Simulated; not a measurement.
# Ta2SiOF2: a trial structure relaxed, part 3 of 4

Where does this trial cell of Ta2SiOF2 go when cell and atoms are let free?

DFT PBE, scalar-relativistic, plane waves, PAW.

## Step 6: Final relaxation

The end of the coarse run is made exact in the group found at a tolerance of 0.06 Å and reduced to its primitive cell.

Contents of input.yaml:

```yaml
crystal:
  lattice:
    - [2.9652309113, 0.0, 0.0]
    - [-1.4826154557, 2.5679652973, 0.0]
    - [0.0, 0.0, 12.8337602549]
  atoms:
    - { symbol: Ta, position: [0.0, 0.0, 0.0149621043] }
    - { symbol: Ta, position: [0.3333333333, 0.6666666667, 0.82669563] }
    - { symbol: Si, position: [0.0, 0.0, 0.4453850289] }
    - { symbol: O, position: [0.6666666667, 0.3333333333, 0.1021282519] }
    - { symbol: F, position: [0.0, 0.0, 0.7131104029] }
    - { symbol: F, position: [0.3333333333, 0.6666666667, 0.3377185519] }
basis:
  ecutwfc: 420
kpoints:
  mp_grid: { grid: [12, 12, 4] }
hamiltonian:
  xc: pbe
scf:
  occupations: { method: gaussian, width: 0.1 }
output:
  forces: true
  stress: true
  eigenvalues: true
  write_density: true
  write_potential: true
  elf: true
  volumetric_format: npy
relax:
  adjacent_minimum: "off"
  f_tol: 0.01
  max_steps: 80
  cell: { stress_tol: 0.05 }
```

Command:

```bash
> dft run input.yaml --threads 1 --pin off --max-ram 2560MiB --backend cpu --events-out ev --progress --plain --runs-dir out
```

What it wrote:

```text
Warning: RAYON_NUM_THREADS=1 ignored (pool sized by the plan → 1); use --threads N
Engine: dft, x86_64-unknown-linux-gnu
Pseudopotentials: kind: paw
Pseudopotential: Ta, paw, valence charge 13, recommended cutoff 420 eV (normal), Ta.paw
Pseudopotential: Si, paw, valence charge 4, recommended cutoff 420 eV (normal), Si.paw
Pseudopotential: O, paw, valence charge 6, recommended cutoff 420 eV (normal), O.paw
Pseudopotential: F, paw, valence charge 7, recommended cutoff 420 eV (normal), F.paw
Functional definition: PBE
  parameter kappa = 0.804
  parameter beta = 0.06672455060314922
  exchange = pbe_x(kappa = kappa, mu = beta*pi^2/3)
  correlation = pbe_c(beta = beta)
Crystal: 6 atoms, lattice volume = 97.724 Å³
Basis set: ecut = 420 eV, 1843 PW (Γ), exchange–correlation on 40×40×180 points (8 copies of the dense FFT grid, shifted against one another)
Bands: 31, of which v1, the nominal top of the filled ones, is band 25 counted from 1 (24 counted from 0)
Symmetry: 6 space group operations
Space group: P3m1 (ITA 156), of the structure as read, at distance tolerance 4.6e-5 Å
k-points: 69 of 576 (time reversal used)
Non-local potential: Ta, projectors of the file, l = 0: 3, l = 1: 2, l = 2: 2, l = 3: 1
Non-local potential: Si, projectors of the file, l = 0: 2, l = 1: 2, l = 2: 2
Non-local potential: O, projectors of the file, l = 0: 2, l = 1: 2, l = 2: 1
Non-local potential: F, projectors of the file, l = 0: 2, l = 1: 2, l = 2: 1
PAW form: soft (Blöchl's): semilocal exchange-correlation on the pseudo side does not see the compensation charge
PAW one-centre angular grid: Ta, 590 points (default); XC on 64 Gauss nodes
PAW one-centre angular grid: Si, 110 points (default); XC on 64 Gauss nodes
PAW one-centre angular grid: O, 110 points (default); XC on 64 Gauss nodes
PAW one-centre angular grid: F, 110 points (default); XC on 64 Gauss nodes
Initial density: superposition of atomic densities (neutral atoms: chi_scale 0, normalization atom), corrected by the library's trained network
Initial wavefunctions: pseudopotential atomic-orbital guess
Functional: x = pbe(κ = 0.804, μ = 0.2195149727645171), c = pbe(β = 0.06672455060314922)
SCF iter   1: F=—  HF=-22684.755184 eV  |F-HF|=—  |Δ(HF+E_count)|=         —  Δρ=9.28e-3  dr2=7.64e-1  ethr=1.77e-3  ⟨swp⟩=6.3  Hψ=9655  notcnv=0
preconditioner: auto → LDOS  [metal: Δε(μ)=0.017 eV  Ē_g=8.295 eV  σ=0.100 eV  W_gap=0.09  n_scr=8 (ndim 8)  ℏωp=20.6 eV  f_vac=0.146  D(μ)=6.35/eV (n_scr^D=68)  β→1.0]
SCF iter   2: F=—  HF=-22684.737026 eV  |F-HF|=—  |Δ(HF+E_count)|=   1.82e-2  Δρ=3.34e-3  dr2=3.05e-2  ethr=1.53e-3  ⟨swp⟩=1.1  Hψ=2708  notcnv=0  defer=2
SCF iter   3: F=—  HF=-22684.736396 eV  |F-HF|=—  |Δ(HF+E_count)|=   6.30e-4  Δρ=2.35e-3  dr2=1.25e-2  ethr=6.11e-5  ⟨swp⟩=2.3  Hψ=3253  notcnv=0  defer=21
SCF iter   4: F=—  HF=-22684.735203 eV  |F-HF|=—  |Δ(HF+E_count)|=   1.19e-3  Δρ=1.09e-3  dr2=4.98e-3  ethr=2.50e-5  ⟨swp⟩=2.1  Hψ=2843  notcnv=0  defer=21
SCF iter   5: F=—  HF=-22684.735062 eV  |F-HF|=—  |Δ(HF+E_count)|=   1.41e-4  Δρ=5.38e-4  dr2=7.48e-4  ethr=9.96e-6  ⟨swp⟩=1.3  Hψ=2245  notcnv=0  defer=21
SCF iter   6: F=—  HF=-22684.735041 eV  |F-HF|=—  |Δ(HF+E_count)|=   2.09e-5  Δρ=2.20e-4  dr2=1.20e-4  ethr=1.50e-6  ⟨swp⟩=1.8  Hψ=2635  notcnv=0  defer=21
SCF iter   7: F=—  HF=-22684.735050 eV  |F-HF|=—  |Δ(HF+E_count)|=   9.41e-6  Δρ=7.64e-5  dr2=2.44e-5  ethr=2.39e-7  ⟨swp⟩=1.5  Hψ=2108  notcnv=0  defer=21
SCF iter   8: F=—  HF=-22684.735067 eV  |F-HF|=—  |Δ(HF+E_count)|=   1.68e-5  Δρ=3.66e-5  dr2=3.30e-6  ethr=4.87e-8  ⟨swp⟩=1.4  Hψ=2210  notcnv=0  defer=20
SCF iter   9: F=—  HF=-22684.735067 eV  |F-HF|=—  |Δ(HF+E_count)|=   2.94e-8  Δρ=1.41e-5  dr2=1.16e-7  ethr=6.60e-9  ⟨swp⟩=1.6  Hψ=2198  notcnv=0  defer=20
SCF iter  10: F=-22684.735067 eV  HF=-22684.735067 eV  |F-HF|=3.16e-8  |Δ(HF+E_count)|=   5.23e-8  Δρ=5.58e-6  dr2=4.92e-8  ethr=2.00e-10  ⟨swp⟩=14.6  Hψ=16233  notcnv=0
SCF 1 converged in 10 iterations: F = -22684.735067 eV  dr2 = 4.92e-8
relax step   1: F+E_penalty+E_count = -22684.73506722 eV  Δ(F+E_penalty+E_count) = +0.000e0 eV  max|allowed force component| = 1.390e-1 eV/Å  Δτ_max = 0.0000 Å  P = +0.175 GPa  Ω = 97.724 Å³  (10 SCF iters, dr2 threshold 1.00e-7 eV, accepted)
Crystal: 6 atoms, lattice volume = 98.191 Å³
Basis set: ecut = 420 eV, 1855 PW (Γ), exchange–correlation on 40×40×180 points (8 copies of the dense FFT grid, shifted against one another)
Initial density: handed on by an earlier stage of this run
Initial wavefunctions: those handed on with the density
iter 1 solved again at ethr=7.53e-4 eV; its pass at ethr=3.10e-3 eV (dr2=3.76e-1 eV) is discarded
SCF iter   1: F=—  HF=-22684.761273 eV  |F-HF|=—  |Δ(HF+E_count)|=         —  Δρ=1.09e-2  dr2=3.69e-1  ethr=7.53e-4  ⟨swp⟩=1.2  Hψ=11467  notcnv=0
preconditioner: auto → LDOS  [metal: Δε(μ)=0.059 eV  Ē_g=8.300 eV  σ=0.100 eV  W_gap=0.31  n_scr=10 (ndim 8)  ℏωp=20.5 eV  f_vac=0.165  D(μ)=5.42/eV (n_scr^D=66)  β→1.0]
SCF iter   2: F=—  HF=-22684.728634 eV  |F-HF|=—  |Δ(HF+E_count)|=   3.26e-2  Δρ=6.44e-3  dr2=5.72e-2  ethr=7.37e-4  ⟨swp⟩=3.1  Hψ=4056  notcnv=0
SCF iter   3: F=—  HF=-22684.718786 eV  |F-HF|=—  |Δ(HF+E_count)|=   9.85e-3  Δρ=2.26e-3  dr2=3.23e-2  ethr=1.14e-4  ⟨swp⟩=2.0  Hψ=4542  notcnv=0  defer=58
SCF iter   4: F=—  HF=-22684.717416 eV  |F-HF|=—  |Δ(HF+E_count)|=   1.37e-3  Δρ=1.29e-3  dr2=7.80e-3  ethr=6.47e-5  ⟨swp⟩=1.0  Hψ=2058  notcnv=0  defer=58
SCF iter   5: F=—  HF=-22684.716890 eV  |F-HF|=—  |Δ(HF+E_count)|=   5.26e-4  Δρ=3.97e-4  dr2=7.52e-4  ethr=1.56e-5  ⟨swp⟩=1.0  Hψ=2061  notcnv=0  defer=58
SCF iter   6: F=—  HF=-22684.716870 eV  |F-HF|=—  |Δ(HF+E_count)|=   1.98e-5  Δρ=2.11e-4  dr2=6.38e-5  ethr=1.50e-6  ⟨swp⟩=2.0  Hψ=2709  notcnv=0  defer=58
SCF iter   7: F=—  HF=-22684.716852 eV  |F-HF|=—  |Δ(HF+E_count)|=   1.82e-5  Δρ=8.30e-5  dr2=7.43e-6  ethr=1.28e-7  ⟨swp⟩=2.0  Hψ=3002  notcnv=0  defer=57
SCF iter   8: F=—  HF=-22684.716853 eV  |F-HF|=—  |Δ(HF+E_count)|=   1.82e-6  Δρ=3.76e-5  dr2=1.87e-6  ethr=1.49e-8  ⟨swp⟩=1.9  Hψ=2379  notcnv=0  defer=56
SCF iter   9: F=-22684.716853 eV  HF=-22684.716854 eV  |F-HF|=2.04e-7  |Δ(HF+E_count)|=   1.57e-7  Δρ=1.67e-5  dr2=3.53e-7  ethr=1.20e-9  ⟨swp⟩=17.4  Hψ=17842  notcnv=0
SCF 2 converged in 9 iterations: F = -22684.716853 eV  dr2 = 3.53e-7
relax step   2: F+E_penalty+E_count = -22684.71685338 eV  Δ(F+E_penalty+E_count) = +1.821e-2 eV  max|allowed force component| = 6.041e-1 eV/Å  Δτ_max = 0.0674 Å  P = +1.576 GPa  Ω = 98.191 Å³  energy of the carried Pulay correction = -1.140e-3 eV  (9 SCF iters, dr2 threshold 6.00e-7 eV, rejected (line search))
Crystal: 6 atoms, lattice volume = 98.350 Å³
iter 1 solved again at ethr=2.05e-4 eV; its pass at ethr=3.10e-3 eV (dr2=1.02e-1 eV) is discarded
SCF iter   1: F=—  HF=-22684.756355 eV  |F-HF|=—  |Δ(HF+E_count)|=         —  Δρ=6.63e-3  dr2=1.04e-1  ethr=2.05e-4  ⟨swp⟩=1.1  Hψ=10489  notcnv=0
preconditioner: auto → LDOS  [metal: Δε(μ)=0.007 eV  Ē_g=8.334 eV  σ=0.100 eV  W_gap=0.04  n_scr=10 (ndim 8)  ℏωp=20.5 eV  f_vac=0.155  D(μ)=5.83/eV (n_scr^D=66)  β→1.0]
SCF iter   2: F=—  HF=-22684.740704 eV  |F-HF|=—  |Δ(HF+E_count)|=   1.57e-2  Δρ=4.70e-3  dr2=2.26e-2  ethr=2.05e-4  ⟨swp⟩=2.2  Hψ=4133  notcnv=0
SCF iter   3: F=—  HF=-22684.735765 eV  |F-HF|=—  |Δ(HF+E_count)|=   4.94e-3  Δρ=1.44e-3  dr2=5.14e-3  ethr=4.52e-5  ⟨swp⟩=2.0  Hψ=4139  notcnv=0  defer=5
SCF iter   4: F=—  HF=-22684.735414 eV  |F-HF|=—  |Δ(HF+E_count)|=   3.51e-4  Δρ=7.54e-4  dr2=9.11e-4  ethr=1.03e-5  ⟨swp⟩=1.7  Hψ=2359  notcnv=0  defer=6
SCF iter   5: F=—  HF=-22684.735355 eV  |F-HF|=—  |Δ(HF+E_count)|=   5.83e-5  Δρ=3.53e-4  dr2=1.49e-4  ethr=1.82e-6  ⟨swp⟩=2.0  Hψ=2629  notcnv=0  defer=6
SCF iter   6: F=—  HF=-22684.735356 eV  |F-HF|=—  |Δ(HF+E_count)|=   4.87e-7  Δρ=1.79e-4  dr2=6.19e-5  ethr=2.99e-7  ⟨swp⟩=2.0  Hψ=2869  notcnv=0  defer=8
SCF iter   7: F=—  HF=-22684.735343 eV  |F-HF|=—  |Δ(HF+E_count)|=   1.31e-5  Δρ=9.02e-5  dr2=2.19e-5  ethr=1.24e-7  ⟨swp⟩=2.0  Hψ=2473  notcnv=0  defer=8
SCF iter   8: F=—  HF=-22684.735343 eV  |F-HF|=—  |Δ(HF+E_count)|=   5.09e-7  Δρ=3.85e-5  dr2=5.15e-6  ethr=4.38e-8  ⟨swp⟩=2.0  Hψ=2515  notcnv=0  defer=8
SCF iter   9: F=—  HF=-22684.735341 eV  |F-HF|=—  |Δ(HF+E_count)|=   2.08e-6  Δρ=1.77e-5  dr2=7.58e-7  ethr=1.03e-8  ⟨swp⟩=1.4  Hψ=2168  notcnv=0  defer=8
SCF iter  10: F=—  HF=-22684.735345 eV  |F-HF|=—  |Δ(HF+E_count)|=   4.30e-6  Δρ=8.72e-6  dr2=5.97e-8  ethr=1.52e-9  ⟨swp⟩=1.8  Hψ=2455  notcnv=0  defer=8
SCF iter  11: F=—  HF=-22684.735345 eV  |F-HF|=—  |Δ(HF+E_count)|=   1.80e-8  Δρ=3.59e-6  dr2=6.58e-9  ethr=1.19e-10  ⟨swp⟩=2.0  Hψ=3033  notcnv=0  defer=8
SCF iter  12: F=—  HF=-22684.735345 eV  |F-HF|=—  |Δ(HF+E_count)|=   3.25e-9  Δρ=1.48e-6  dr2=1.05e-9  ethr=1.32e-11  ⟨swp⟩=2.0  Hψ=2991  notcnv=0  defer=8
SCF iter  13: F=—  HF=-22684.735345 eV  |F-HF|=—  |Δ(HF+E_count)|=  7.02e-10  Δρ=5.77e-7  dr2=1.97e-10  ethr=2.10e-12  ⟨swp⟩=2.3  Hψ=2901  notcnv=0  defer=8
SCF iter  14: F=-22684.735345 eV  HF=-22684.735345 eV  |F-HF|=1.09e-11  |Δ(HF+E_count)|=  7.64e-11  Δρ=2.34e-7  dr2=4.74e-11  ethr=1.00e-12  ⟨swp⟩=12.9  Hψ=12263  notcnv=0
SCF 3 converged in 14 iterations: F = -22684.735345 eV  dr2 = 4.74e-11
relax step   3: F+E_penalty+E_count = -22684.73534542 eV  Δ(F+E_penalty+E_count) = -2.782e-4 eV  max|allowed force component| = 6.836e-3 eV/Å  Δτ_max = 0.0325 Å  P = +0.042 GPa  Ω = 98.350 Å³  energy of the carried Pulay correction = -1.525e-3 eV  (14 SCF iters, accepted)
[... from here on, the SCF cycles and remarks between the steps are left out ...]
relax step   4: F+E_penalty+E_count = -22684.73450000 eV  Δ(F+E_penalty+E_count) = +8.454e-4 eV  max|allowed force component| = 1.175e-2 eV/Å  Δτ_max = 0.0189 Å  P = +0.010 GPa  Ω = 98.807 Å³  energy of the carried Pulay correction = -2.632e-3 eV  (11 SCF iters, dr2 threshold 3.07e-8 eV, accepted)
relax step   5: F+E_penalty+E_count = -22684.73404023 eV  Δ(F+E_penalty+E_count) = +4.598e-4 eV  max|allowed force component| = 4.036e-3 eV/Å  Δτ_max = 0.0075 Å  P = -0.004 GPa  Ω = 99.015 Å³  energy of the carried Pulay correction = -3.137e-3 eV  (10 SCF iters, dr2 threshold 1.03e-8 eV, accepted)
relax step   6: F+E_penalty+E_count = -22684.73777538 eV  Δ(F+E_penalty+E_count) = -3.735e-3 eV  max|allowed force component| = 4.266e-3 eV/Å  Δτ_max = 0.0000 Å  P = +0.067 GPa  Ω = 99.015 Å³  stress off target by 1.41e-1 GPa  SCF on the basis re-selected at this cell (its energy is not comparable with the rows above)  (8 SCF iters)
relax step   7: F+E_penalty+E_count = -22684.73642864 eV  Δ(F+E_penalty+E_count) = +1.347e-3 eV  max|allowed force component| = 2.295e-3 eV/Å  Δτ_max = 0.0195 Å  P = +0.034 GPa  Ω = 99.707 Å³  energy of the carried Pulay correction = -1.730e-3 eV  (10 SCF iters, dr2 threshold 4.99e-8 eV, accepted)
relax step   8: F+E_penalty+E_count = -22684.73573029 eV  Δ(F+E_penalty+E_count) = +6.984e-4 eV  max|allowed force component| = 1.715e-3 eV/Å  Δτ_max = 0.0093 Å  P = +0.007 GPa  Ω = 99.993 Å³  energy of the carried Pulay correction = -2.463e-3 eV  (13 SCF iters, accepted)
relax step   9: F+E_penalty+E_count = -22684.73839567 eV  Δ(F+E_penalty+E_count) = -2.665e-3 eV  max|allowed force component| = 1.563e-3 eV/Å  Δτ_max = 0.0000 Å  P = +0.031 GPa  Ω = 99.993 Å³  stress off target by 7.26e-2 GPa  SCF on the basis re-selected at this cell (its energy is not comparable with the rows above)  (8 SCF iters)
relax step  10: F+E_penalty+E_count = -22684.73730978 eV  Δ(F+E_penalty+E_count) = +1.086e-3 eV  max|allowed force component| = 2.563e-3 eV/Å  Δτ_max = 0.0139 Å  P = +0.017 GPa  Ω = 100.480 Å³  energy of the carried Pulay correction = -1.207e-3 eV  (11 SCF iters, dr2 threshold 1.32e-8 eV, accepted)
iter 1 solved again at ethr=1.66e-7 eV; its pass at ethr=3.10e-3 eV (dr2=8.28e-5 eV) is discarded
SCF iter   1: F=—  HF=-22684.738350 eV  |F-HF|=—  |Δ(HF+E_count)|=         —  Δρ=8.49e-5  dr2=4.01e-7  ethr=1.66e-7  ⟨swp⟩=4.2  Hψ=16217  notcnv=0
preconditioner: auto → LDOS  [metal: Δε(μ)=0.006 eV  Ē_g=8.290 eV  σ=0.100 eV  W_gap=0.04  n_scr=10 (ndim 8)  ℏωp=20.3 eV  f_vac=0.173  D(μ)=5.92/eV (n_scr^D=66)  β→1.0]
SCF iter   2: F=—  HF=-22684.738532 eV  |F-HF|=—  |Δ(HF+E_count)|=   1.82e-4  Δρ=1.92e-5  dr2=2.04e-7  ethr=8.03e-10  ⟨swp⟩=3.1  Hψ=4372  notcnv=0
SCF iter   3: F=—  HF=-22684.738532 eV  |F-HF|=—  |Δ(HF+E_count)|=   1.79e-7  Δρ=7.35e-6  dr2=3.34e-8  ethr=4.08e-10  ⟨swp⟩=2.0  Hψ=3191  notcnv=0
SCF iter   4: F=—  HF=-22684.738532 eV  |F-HF|=—  |Δ(HF+E_count)|=   1.34e-7  Δρ=1.42e-6  dr2=1.73e-9  ethr=6.67e-11  ⟨swp⟩=2.0  Hψ=3104  notcnv=0
SCF iter   5: F=—  HF=-22684.738532 eV  |F-HF|=—  |Δ(HF+E_count)|=   6.87e-9  Δρ=6.05e-7  dr2=5.78e-10  ethr=3.45e-12  ⟨swp⟩=2.0  Hψ=3299  notcnv=0
SCF iter   6: F=—  HF=-22684.738532 eV  |F-HF|=—  |Δ(HF+E_count)|=  1.64e-10  Δρ=3.74e-7  dr2=2.26e-10  ethr=1.16e-12  ⟨swp⟩=1.0  Hψ=2141  notcnv=0
SCF iter   7: F=-22684.738532 eV  HF=-22684.738532 eV  |F-HF|=7.28e-12  |Δ(HF+E_count)|=  1.75e-10  Δρ=1.03e-7  dr2=1.41e-11  ethr=1.00e-12  ⟨swp⟩=6.3  Hψ=11660  notcnv=0
SCF 11 converged in 7 iterations: F = -22684.738532 eV  dr2 = 1.41e-11
relax step  11: F+E_penalty+E_count = -22684.73853175 eV  Δ(F+E_penalty+E_count) = -1.222e-3 eV  max|allowed force component| = 2.638e-3 eV/Å  Δτ_max = 0.0000 Å  P = +0.023 GPa  Ω = 100.480 Å³  stress off target by 4.76e-2 GPa  SCF on the basis re-selected at this cell (its energy is not comparable with the rows above)  (7 SCF iters)
basis re-selected at this cell: Δ(F+E_penalty+E_count) = -1.222e-3 eV, ΔP = +0.006 GPa vs the last step (what re-selecting the basis moved, of the pressure what is left beyond the Pulay correction that the steps carried, after the strain that the cell walked since its last selection, with what the two solves' SCF thresholds leave and, on support functions, any second-order correction that the steps lacked; it is no measure of the basis error at this ecutwfc). This SCF's stress stands 4.76e-2 GPa from its target on what of the cell is left free (relax.cell.stress_tol is 5.00e-2 GPa) and its largest allowed force component is 2.64e-3 eV/Å (relax.f_tol is 1.00e-2 eV/Å): within both
SCF converged after 7 iterations
Free energy (F): -22684.738532 eV
Harris-Foulkes:  -22684.738532 eV  (|F-HF|=7.28e-12)
Internal energy: -22684.708919 eV  (E = F + TS)
E sigma→0 (E₀):  -22684.723725 eV
Entropy (-TS):   -0.029613 eV (-4.935 meV/atom)
Fermi energy:    8.984286 eV
--- Per-component energies (eV) ---
  E_band       = -524.143950
  E_kinetic    = 1354.265613
  E_local      = -7443.474184  (includes V_loc(G=0)·N_el)
  E_nonlocal   = 248.295910
  E_hartree    = 3230.386825
  E_xc         = -723.193216
  E_vxc        = -750.262462  (∫ρ·V_xc dr)
  E_paw        = -17862.801489  (= ΣΔE_a)
  E_vpaw       = -393.749136  (= ΣTr[D̂ρ^β])
  E_aug_tail   = 0.006775  (compensation charges beyond the density's cutoff)
  E_ewald      = -1488.195151
  E_smearing   = -0.029613  (= −TS)
  E_closure    = 0.000000  (closes the sum)
  Σ components = -22684.738532   (vs F -22684.738532, Δ=0.00e0)
--- Forces (eV/Å), atoms counted from 1 ---
  atom   1  Ta     0.00000000    -0.00000000     0.00134614
  atom   2  Ta     0.00000000     0.00000000    -0.00263954
  atom   3  Si     0.00000000     0.00000000    -0.00008440
  atom   4  O      0.00000000    -0.00000000     0.00098095
  atom   5  F      0.00000000    -0.00000000     0.00033671
  atom   6  F      0.00000000     0.00000000     0.00005293
  max |Σ_I F_I| component: 7.21e-6 eV/Å
--- Stress (GPa, compression-positive) ---
        0.010393       0.000000      -0.000000
        0.000000       0.010393      -0.000000
       -0.000000      -0.000000       0.047560
  P = ⅓ Tr σ = 0.0228 GPa (0.228 kbar)
--- Band table (eV; the first three rows and the last of 69) ---
  k-point 0: bands = ["-59.3447", "-59.2730", "-26.2361", "-25.7021", "-25.4653", "-25.4653", "-25.3874", "-25.3874", "-16.8487", "-15.7392", "-10.6887", "-1.1176", "0.4685", "2.0486", "2.1740", "2.1740", "3.7272", "3.7272", "3.7644", "3.7644", "4.0333", "4.5816", "7.0305", "9.0388", "9.2926", "9.2926", "10.0520", "10.6056", "10.6056", "11.9916", "11.9916"]
  k-point 1: bands = ["-59.3447", "-59.2730", "-26.2361", "-25.7021", "-25.4653", "-25.4653", "-25.3875", "-25.3875", "-16.8487", "-15.7392", "-10.6887", "-1.1177", "0.4696", "2.0443", "2.1739", "2.1739", "3.7271", "3.7271", "3.7643", "3.7643", "4.0648", "4.5469", "7.0416", "9.0383", "9.2926", "9.2926", "10.0472", "10.6056", "10.6056", "11.9915", "11.9915"]
  k-point 2: bands = ["-59.3447", "-59.2730", "-26.2360", "-25.7020", "-25.4653", "-25.4653", "-25.3875", "-25.3875", "-16.8487", "-15.7392", "-10.6887", "-1.1178", "0.4710", "2.0402", "2.1739", "2.1739", "3.7271", "3.7271", "3.7643", "3.7643", "4.1016", "4.5073", "7.0529", "9.0379", "9.2926", "9.2926", "10.0426", "10.6056", "10.6056", "11.9786", "11.9915"]
  k-point 68: bands = ["-59.2626", "-59.2055", "-26.2151", "-26.1209", "-26.1154", "-25.9615", "-25.7332", "-25.6333", "-16.6178", "-15.2952", "-10.1501", "0.8745", "1.0934", "1.2529", "1.5141", "1.9885", "2.5010", "2.6123", "3.6911", "4.2444", "6.3375", "6.5388", "6.9962", "7.2051", "8.0155", "9.0985", "9.2948", "11.0986", "11.8950", "11.9438", "12.5185"]
--- Relaxed structure (8 steps of the walk, 7 accepted, 3 SCFs on fresh bases) ---
  F+E_penalty+E_count = -22684.73853175 eV   max|allowed force component| = 2.638e-3 eV/Å   (the final SCF, on the basis selected at the relaxed cell)
  cell:  # Å, volume = 100.4800 Å³
    - [2.9662517749029007, 2.887751063792576e-11, 3.0547381294283933e-18]
    - [-1.483125887476459, 2.5688493910721535, -1.5273690647399685e-18]
    - [1.322115476571413e-17, -1.287869284935985e-32, 13.1865986004261]
  atoms:
    - { symbol: Ta, position: [-8.726743265082558e-17, 2.0045693500096972e-17, 0.009238521871702295] }
    - { symbol: Ta, position: [0.3333333333333332, 0.6666666666666665, 0.826833974714408] }
    - { symbol: Si, position: [-8.568654475959151e-17, 2.004569350007924e-17, 0.4495314360630931] }
    - { symbol: O, position: [0.6666666666666667, 0.3333333333333333, 0.09420960526337409] }
    - { symbol: F, position: [-8.588604919906087e-17, 2.004569350008145e-17, 0.7160112399300574] }
    - { symbol: F, position: [0.3333333333333332, 0.6666666666666665, 0.3441751920573648] }
```

It took 8 min on 1 thread of AMD EPYC (Zen 3), shared host; peak memory 0.49 GiB.

Step by step:

| step | energy from step 1 (eV/cell) | largest force component (eV/Å) | pressure (GPa) | volume (Å³) |
| --- | --- | --- | --- | --- |
| 1 | 0.0000 | 0.1390 | 0.17 | 97.72 |
| 2 | 0.0182 | 0.6041 | 1.58 | 98.19 |
| 3 | -0.0003 | 0.0068 | 0.04 | 98.35 |
| 4 | 0.0006 | 0.0118 | 0.01 | 98.81 |
| 5 | 0.0010 | 0.0040 | 0.00 | 99.02 |
| 6 | -0.0027 | 0.0043 | 0.07 | 99.02 |
| 7 | -0.0014 | 0.0023 | 0.03 | 99.71 |
| 8 | -0.0007 | 0.0017 | 0.01 | 99.99 |
| 9 | -0.0033 | 0.0016 | 0.03 | 99.99 |
| 10 | -0.0022 | 0.0026 | 0.02 | 100.48 |
| 11 | -0.0035 | 0.0026 | 0.02 | 100.48 |

Step 1 is the start. Steps 6, 9, 11 each repeat the geometry before them on a plane-wave basis chosen anew, so the energy can jump there without any move. Step 2 was tried and not accepted. The walk judges its steps with a correction for the finite basis (Pulay term) that this column leaves out, so accepted steps can climb here and lower ones be refused.

|  | before | after | change |
| --- | --- | --- | --- |
| a (Å) | 2.965 | 2.966 | 0.0 % |
| b (Å) | 2.965 | 2.966 | 0.0 % |
| c (Å) | 12.834 | 13.187 | +2.7 % |
| volume (Å³/atom) | 16.29 | 16.75 | +2.8 % |
| shortest distance (Å) | 2.045 | 2.047 | +0.1 % |
| space group (0.01 Å) | P3m1 | P3m1 | same |

The run keeps the 6 symmetry operations of the start, so it could not have lowered the symmetry.

Density in a lattice plane of the grid's cell (edges 2.97 and 13.19 Å, at 0.000 of the third edge), which holds Ta and Si and F.

Ten even steps from '0' (0.00 e/Å³) to '9' (11.10 e/Å³):
```
100000
000000
000000
000000
410001
920002
000000
000000
000000
000000
000000
000000
000000
000000
000000
000000
000000
000000
320002
330003
```
Columns run along the first of these edges and rows up along the second, over one cell in 6 and 20 even steps from the bottom left corner. Atoms in the plane (fractional): Ta at (1.00, 0.01), Si at (1.00, 0.45), F at (1.00, 0.72).

ELF in the same plane.

Ten even steps from '0' (0.00) to '9' (0.87):
```
642524
653235
642324
212521
881018
794049
861016
000000
763136
998589
978487
452125
114641
003530
000000
000000
003530
115751
871417
072227
```
Columns run along the first of these edges and rows up along the second, over one cell in 6 and 20 even steps from the bottom left corner. Atoms in the plane (fractional): Ta at (1.00, 0.01), Si at (1.00, 0.45), F at (1.00, 0.72).

Both are smooth fields of the valence electrons: close to the nuclei they are not physical.

Outside the cores ELF peaks at 0.91 beside Si, off the lines to its neighbours, 0.8 Å from Si; 0.86 beside O, off the lines to its neighbours, 0.6 Å from O; 0.84 beside F, off the lines to its neighbours, 0.5 Å from F.

(Continued in part 4 of 4.)
